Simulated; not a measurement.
# Hf3Ti2N5: the cost of one run

Computed with an electronic-structure code (DFT PBE, scalar-relativistic, plane waves, PAW, unless a step's input says otherwise).

## Step 1: Starting point

The structure is trigonal, space group R-3m (No. 166). Conventional cell: a = 3.399 Å, b = 3.399 Å, c = 41.632 Å, α = 90.00°, β = 90.00°, γ = 120.00°. Hf (site symmetry 3m) is surrounded by 6 N at 2.40 Å. Hf (site symmetry -3m) has 6 N at 2.40 Å in its first shell of neighbours. Around Ti (site symmetry 3m) lie 6 N at 2.40 Å. N (site symmetry 3m) is surrounded by 3 Hf at 2.40 Å and 3 Ti at 2.40 Å. N (site symmetry -3m) is surrounded by 6 Hf at 2.40 Å.

Structure file:

```xyz
10
Lattice="1.6996 0.9813 13.8774 -1.6996 0.9813 13.8774 0.0000 -1.9626 13.8774" Properties=species:S:1:pos:R:3 pbc="T T T"
Hf    0.0000    0.0000   29.1426
Hf    0.0000    0.0000   12.4897
Hf    0.0000    0.0000   20.8161
Ti    0.0000    0.0000    4.1632
Ti    0.0000    0.0000   37.4690
N     0.0000    0.0000   16.6529
N     0.0000    0.0000    0.0000
N     0.0000    0.0000   24.9794
N     0.0000    0.0000    8.3265
N     0.0000    0.0000   33.3058
```

The start is an ordering of an alloy on its end members' structure types: elements ordered on the sites of the HfN type, Ti/Hf on Hf (R-3m, No. 166).

## Step 2: A first look at the guess

Input file input.yaml:

```yaml
crystal:
  lattice:
    - [1.69962969, 0.98128166, 13.87741832]
    - [-1.69962969, 0.98128166, 13.87741832]
    - [0.0, -1.96256332, 13.87741832]
  atoms:
    - { symbol: Hf, position: [0.7, 0.7, 0.7] }
    - { symbol: Hf, position: [0.3, 0.3, 0.3] }
    - { symbol: Hf, position: [0.5, 0.5, 0.5] }
    - { symbol: Ti, position: [0.1, 0.1, 0.1], spin: -1.0 }
    - { symbol: Ti, position: [0.9, 0.9, 0.9], spin: 1.0 }
    - { symbol: "N", position: [0.4, 0.4, 0.4] }
    - { symbol: "N", position: [0.0, 0.0, 0.0] }
    - { symbol: "N", position: [0.6, 0.6, 0.6] }
    - { symbol: "N", position: [0.2, 0.2, 0.2] }
    - { symbol: "N", position: [0.8, 0.8, 0.8] }
basis:
  ecutwfc: 420
kpoints:
  mp_grid: { grid: [6, 6, 6] }
hamiltonian:
  xc: pbe
scf:
  occupations: { method: gaussian, width: 0.1 }
  lower_state_search: "off"
output:
  forces: true
  stress: true
  eigenvalues: true
  populations: true
magnetization:
  spin_polarized: true
```

Launch:

```sh
$ dft run input.yaml --threads 4 --pin off --max-ram 8192MiB --backend cpu --events-out ev --progress --plain --runs-dir out
```

What time and memory should one allow on 4 threads of AMD EPYC (Zen 3), shared host?

About 71 s, with a peak of 0.9 GiB.
